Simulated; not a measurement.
# AgF: levels of theory, part 2 of 2

Aim: for AgF, compare levels of theory; the runs are relaxing the atoms and harmonic vibrations.

DFT PBE, Gaussian basis def2-SVP, and further levels as typed in the inputs.

**13. Harmonic vibrations**

It takes the final geometry of step 12.

input.yaml

```yaml
crystal:
  periodic: [false, false, false]
  atoms:
    - { symbol: Ag, position_ang: [0.0, 0.0, -0.01054128] }
    - { symbol: F, position_ang: [0.0, 0.0, 1.97054128] }
basis:
  gaussian: { orbitals: def2-TZVPP }
hamiltonian:
  xc: pbe0
phonons: {}
```

Launch:

```sh
$ dft run input.yaml --threads 8 --pin off --max-ram 14336MiB --backend cpu --events-out ev --progress --plain --runs-dir out
```

The log of the run (excerpt; [...] marks lines left out):

```text
Warning: RAYON_NUM_THREADS=8 ignored (pool sized by the plan → 8); use --threads N
[...]
Functional definition: PBE0
[...]
542 factors; their error is unknown
[...]
mean field -6714.70675940 eV, -246.7609220162 hartree, gradient 6.4e-5 eV, S^2 0.000000; 0 other end points of the search recorded, 0 dependent functions left out
[...]
reference -6714.70679361 eV, -246.7609232736 hartree; 14, 14 occupied and 73, 73 virtual orbitals, 542 factors
[...]
reference -6714.70674595 eV, -246.7609215220 hartree; 14, 14 occupied and 73, 73 virtual orbitals, 542 factors
Total energy: -6714.70679361 eV, -246.7609232736 hartree
Atom 0 at     0.000000     0.000000    -0.010541 Å, force    -0.000000     0.000000    -0.000013 eV/Å
Atom 1 at     0.000000     0.000000     1.970541 Å, force     0.000000    -0.000000     0.000013 eV/Å
Dipole moment:    -0.000000     0.000000    -1.191697 e Å
Vibrations: 505.55 cm⁻¹, zero-point energy 0.031340 eV
```

Wall time 3.9 s (8 threads of Intel Xeon Platinum 8259CL at 2.50GHz (Skylake/Cascade Lake), shared host); peak memory 0.15 GiB.

Harmonic frequencies from the force constants, with rigid motions projected out (i: imaginary):

```tsv
mode	cm⁻¹
1	506
```

**14. Relaxing the atoms: wB97X-V, Gaussian basis def2-TZVPP**

input.yaml

```yaml
relax:
  f_tol: 0.001
  max_steps: 200
crystal:
  periodic: [false, false, false]
  atoms:
    - { symbol: Ag, position_ang: [0.0, 0.0, 0.0] }
    - { symbol: F, position_ang: [0.0, 0.0, 1.96] }
basis:
  gaussian: { orbitals: def2-TZVPP }
hamiltonian:
  xc: { name: wB97X-V }
```

Launch:

```sh
$ dft run input.yaml --threads 8 --pin off --max-ram 14336MiB --backend cpu --events-out ev --progress --plain --runs-dir out
```

The log of the run (excerpt; [...] marks lines left out):

```text
Warning: RAYON_NUM_THREADS=8 ignored (pool sized by the plan → 8); use --threads N
[...]
Functional definition: wB97X-V
[...]
      + integral(e_c_pw_opposite_spin*poly(b97_u_opposite, cos0, cos1)) + vv10(b, c)
518 factors; their error is unknown
99 factors; integrals over basis functions are off by at most 1.8e-5 eV
[...]
reference -6715.79119553 eV, -246.8007743090 hartree; 14, 14 occupied and 73, 73 virtual orbitals, 518 factors
Total energy: -6715.79119553 eV, -246.8007743090 hartree
Atom 0 at    -0.000000    -0.000000    -0.013269 Å, force    -0.000000    -0.000000    -0.000014 eV/Å
Atom 1 at     0.000000     0.000000     1.973269 Å, force     0.000000     0.000000     0.000014 eV/Å
Dipole moment:     0.000000     0.000000    -1.250611 e Å
```

It took 4.5 s on 8 threads of Intel Xeon Platinum 8259CL at 2.50GHz (Skylake/Cascade Lake), shared host; peak memory 0.2 GiB.

The steps of the relaxation:

| step | E - E(step 1) (eV) | largest force component (eV/Å) |
| --- | --- | --- |
| 1 | 0.0000 | 0.4410 |
| 2 | -0.0052 | 0.1288 |
| 3 | -0.0057 | 0.0035 |
| 4 | -0.0057 | 0.0000 |

Step 1 is the start.

Before: Bond lengths: Ag1–F2 1.960 Å.

After: Bond lengths: Ag1–F2 1.987 Å.

**15. Harmonic vibrations**

It takes the final geometry of step 14.

input.yaml

```yaml
crystal:
  periodic: [false, false, false]
  atoms:
    - { symbol: Ag, position_ang: [0.0, 0.0, -0.01326862] }
    - { symbol: F, position_ang: [0.0, 0.0, 1.97326862] }
basis:
  gaussian: { orbitals: def2-TZVPP }
hamiltonian:
  xc: { name: wB97X-V }
phonons: {}
```

Launch:

```sh
$ dft run input.yaml --threads 8 --pin off --max-ram 14336MiB --backend cpu --events-out ev --progress --plain --runs-dir out
```

The log of the run (excerpt; [...] marks lines left out):

```text
Warning: RAYON_NUM_THREADS=8 ignored (pool sized by the plan → 8); use --threads N
[...]
Functional definition: wB97X-V
[...]
      + integral(e_c_pw_opposite_spin*poly(b97_u_opposite, cos0, cos1)) + vv10(b, c)
518 factors; their error is unknown
99 factors; integrals over basis functions are off by at most 1.8e-5 eV
[...]
reference -6715.79114669 eV, -246.8007725142 hartree; 14, 14 occupied and 73, 73 virtual orbitals, 518 factors
Total energy: -6715.79119553 eV, -246.8007743090 hartree
Atom 0 at     0.000000     0.000000    -0.013269 Å, force    -0.000000    -0.000000    -0.000014 eV/Å
Atom 1 at     0.000000     0.000000     1.973269 Å, force     0.000000     0.000000     0.000014 eV/Å
Dipole moment:    -0.000000    -0.000000    -1.250611 e Å
Vibrations: 511.69 cm⁻¹, zero-point energy 0.031721 eV
```

It took 7.8 s on 8 threads of Intel Xeon Platinum 8259CL at 2.50GHz (Skylake/Cascade Lake), shared host; peak memory 0.2 GiB.

Harmonic frequencies from the force constants, with rigid motions projected out (i: imaginary):

```tsv
mode	cm⁻¹
1	512
```

**16. Relaxing the atoms: MP2 on Hartree-Fock, Gaussian basis def2-TZVPP**

input.yaml

```yaml
relax:
  f_tol: 0.001
  max_steps: 200
crystal:
  periodic: [false, false, false]
  atoms:
    - { symbol: Ag, position_ang: [0.0, 0.0, 0.0] }
    - { symbol: F, position_ang: [0.0, 0.0, 1.96] }
basis:
  gaussian: { orbitals: def2-TZVPP }
hamiltonian:
  xc: hf
correlation:
  method: mp2
```

Launch:

```sh
$ dft run input.yaml --threads 8 --pin off --max-ram 14336MiB --backend cpu --events-out ev --progress --plain --runs-dir out
```

The log of the run (excerpt; [...] marks lines left out):

```text
Warning: RAYON_NUM_THREADS=8 ignored (pool sized by the plan → 8); use --threads N
[...]
Functional definition: HF
[...]
656 factors; integrals over basis functions are off by at most 3.1e-4 eV
[...]
mean field -6682.83474701 eV, -245.5896471647 hartree, gradient 1.5e-6 eV, S^2 0.000000; 0 other end points of the search recorded, 0 dependent functions left out
[...]
reference -6682.84141971 eV, -245.5898923819 hartree; 13, 13 occupied and 73, 73 virtual orbitals, 656 factors
second order -24.97433412 eV of doubles, -0.00000000 eV of singles
[...]
Total energy: -6707.81575383 eV, -246.5076822324 hartree
Atom 0 at     0.000000     0.000000    -0.003179 Å, force     0.000000    -0.000000    -0.000233 eV/Å
Atom 1 at    -0.000000    -0.000000     1.963179 Å, force    -0.000000     0.000000     0.000233 eV/Å
Dipole moment:    -0.000000    -0.000000    -1.259143 e Å
Checks for a lower state left out: cluster_reference
```

Run time: 2.4 s. Hardware: 8 threads of Intel Xeon Platinum 8259CL at 2.50GHz (Skylake/Cascade Lake), shared host; peak memory 0.17 GiB.

The steps of the relaxation:

```csv
step,E - E(step 1) (eV),largest force component (eV/Å)
1,0.0000,0.1058
2,-0.0003,0.0320
3,-0.0003,0.0002
```

Step 1 is the start.

Before: Bond lengths: Ag1–F2 1.960 Å.

After: Bond lengths: Ag1–F2 1.966 Å.

**17. Harmonic vibrations**

It takes the final geometry of step 16.

input.yaml

```yaml
crystal:
  periodic: [false, false, false]
  atoms:
    - { symbol: Ag, position_ang: [0.0, 0.0, -0.00317886] }
    - { symbol: F, position_ang: [0.0, 0.0, 1.96317886] }
basis:
  gaussian: { orbitals: def2-TZVPP }
hamiltonian:
  xc: hf
correlation:
  method: mp2
phonons: {}
```

Launch:

```sh
$ dft run input.yaml --threads 8 --pin off --max-ram 14336MiB --backend cpu --events-out ev --progress --plain --runs-dir out
```

The log of the run (excerpt; [...] marks lines left out):

```text
Warning: RAYON_NUM_THREADS=8 ignored (pool sized by the plan → 8); use --threads N
[...]
Functional definition: HF
[...]
656 factors; integrals over basis functions are off by at most 3.1e-4 eV
[...]
mean field -6682.84141976 eV, -245.5898923835 hartree, gradient 1.5e-6 eV, S^2 0.000000; 0 other end points of the search recorded, 0 dependent functions left out
[...]
second order -24.97681224 eV of doubles, -0.00000000 eV of singles
[...]
Total energy: -6707.81575388 eV, -246.5076822344 hartree
Atom 0 at     0.000000     0.000000    -0.003179 Å, force     0.000000    -0.000000    -0.000233 eV/Å
Atom 1 at     0.000000     0.000000     1.963179 Å, force    -0.000000     0.000000     0.000233 eV/Å
Dipole moment:    -0.000000    -0.000000    -1.259143 e Å
Vibrations: 524.46 cm⁻¹, zero-point energy 0.032512 eV
Checks for a lower state left out: cluster_reference
```

Run time: 6.8 s. Hardware: 8 threads of Intel Xeon Platinum 8259CL at 2.50GHz (Skylake/Cascade Lake), shared host; peak memory 0.17 GiB.

Harmonic frequencies from the force constants, with rigid motions projected out (i: imaginary):

```tsv
mode	cm⁻¹
1	525
```

**18. Results**

This closing draws on all 2 parts.

```
step                                           level  energy above the lowest (eV)  charge  2S+1 typed  ⟨S²⟩  dipole (D)  bond (Å)   time
   2                    PBE, Gaussian basis def2-SVP                         0.000       0           1  0.00        4.55     1.979  1.1 s
   3                    PBE, Gaussian basis def2-SVP                         0.000       0           1  0.00        4.55     1.979  2.1 s
   4         Hartree-Fock, Gaussian basis def2-TZVPP                         0.000       0           1  0.00        7.17     2.026  1.6 s
   5         Hartree-Fock, Gaussian basis def2-TZVPP                         0.000       0           1  0.00        7.17     2.026    3 s
   6                  PBE, Gaussian basis def2-TZVPP                         0.000       0           1  0.00        5.04     1.987  1.8 s
   7                  PBE, Gaussian basis def2-TZVPP                         0.000       0           1  0.00        5.04     1.987  3.4 s
   8               r2SCAN, Gaussian basis def2-TZVPP                         0.000       0           1  0.00        5.35     1.970  2.4 s
   9               r2SCAN, Gaussian basis def2-TZVPP                         0.000       0           1  0.00        5.35     1.970    5 s
  10                B3LYP, Gaussian basis def2-TZVPP                         0.000       0           1  0.00        5.58     1.992  2.2 s
  11                B3LYP, Gaussian basis def2-TZVPP                         0.000       0           1  0.00        5.58     1.992    4 s
  12                 PBE0, Gaussian basis def2-TZVPP                         0.000       0           1  0.00        5.72     1.981    2 s
  13                 PBE0, Gaussian basis def2-TZVPP                         0.000       0           1  0.00        5.72     1.981  3.9 s
  14              wB97X-V, Gaussian basis def2-TZVPP                         0.000       0           1  0.00        6.01     1.987  4.5 s
  15              wB97X-V, Gaussian basis def2-TZVPP                         0.000       0           1  0.00        6.01     1.987  7.8 s
  16  MP2 on Hartree-Fock, Gaussian basis def2-TZVPP                         0.000       0           1  0.00        6.05     1.966  2.4 s
  17  MP2 on Hartree-Fock, Gaussian basis def2-TZVPP                         0.000       0           1  0.00        6.05     1.966  6.8 s
```

Energies compare only among runs of one formula, size, charge, level and basis; each such set counts from its lowest member.

| quantity | value |
| --- | --- |
| harmonic frequencies (step 3) | 516 cm⁻¹ |
| zero-point energy (step 3) | 0.032 eV |
| harmonic frequencies (step 5) | 492 cm⁻¹ |
| zero-point energy (step 5) | 0.030 eV |
| harmonic frequencies (step 7) | 487 cm⁻¹ |
| zero-point energy (step 7) | 0.030 eV |
| harmonic frequencies (step 9) | 510 cm⁻¹ |
| zero-point energy (step 9) | 0.032 eV |
| harmonic frequencies (step 11) | 496 cm⁻¹ |
| zero-point energy (step 11) | 0.031 eV |
| harmonic frequencies (step 13) | 506 cm⁻¹ |
| zero-point energy (step 13) | 0.031 eV |
| harmonic frequencies (step 15) | 512 cm⁻¹ |
| zero-point energy (step 15) | 0.032 eV |
| harmonic frequencies (step 17) | 525 cm⁻¹ |
| zero-point energy (step 17) | 0.033 eV |

In step 3 all modes are real: a minimum. In step 5 all modes are real: a minimum. In step 7 all modes are real: a minimum. In step 9 all modes are real: a minimum. In step 11 all modes are real: a minimum. In step 13 all modes are real: a minimum. In step 15 all modes are real: a minimum.
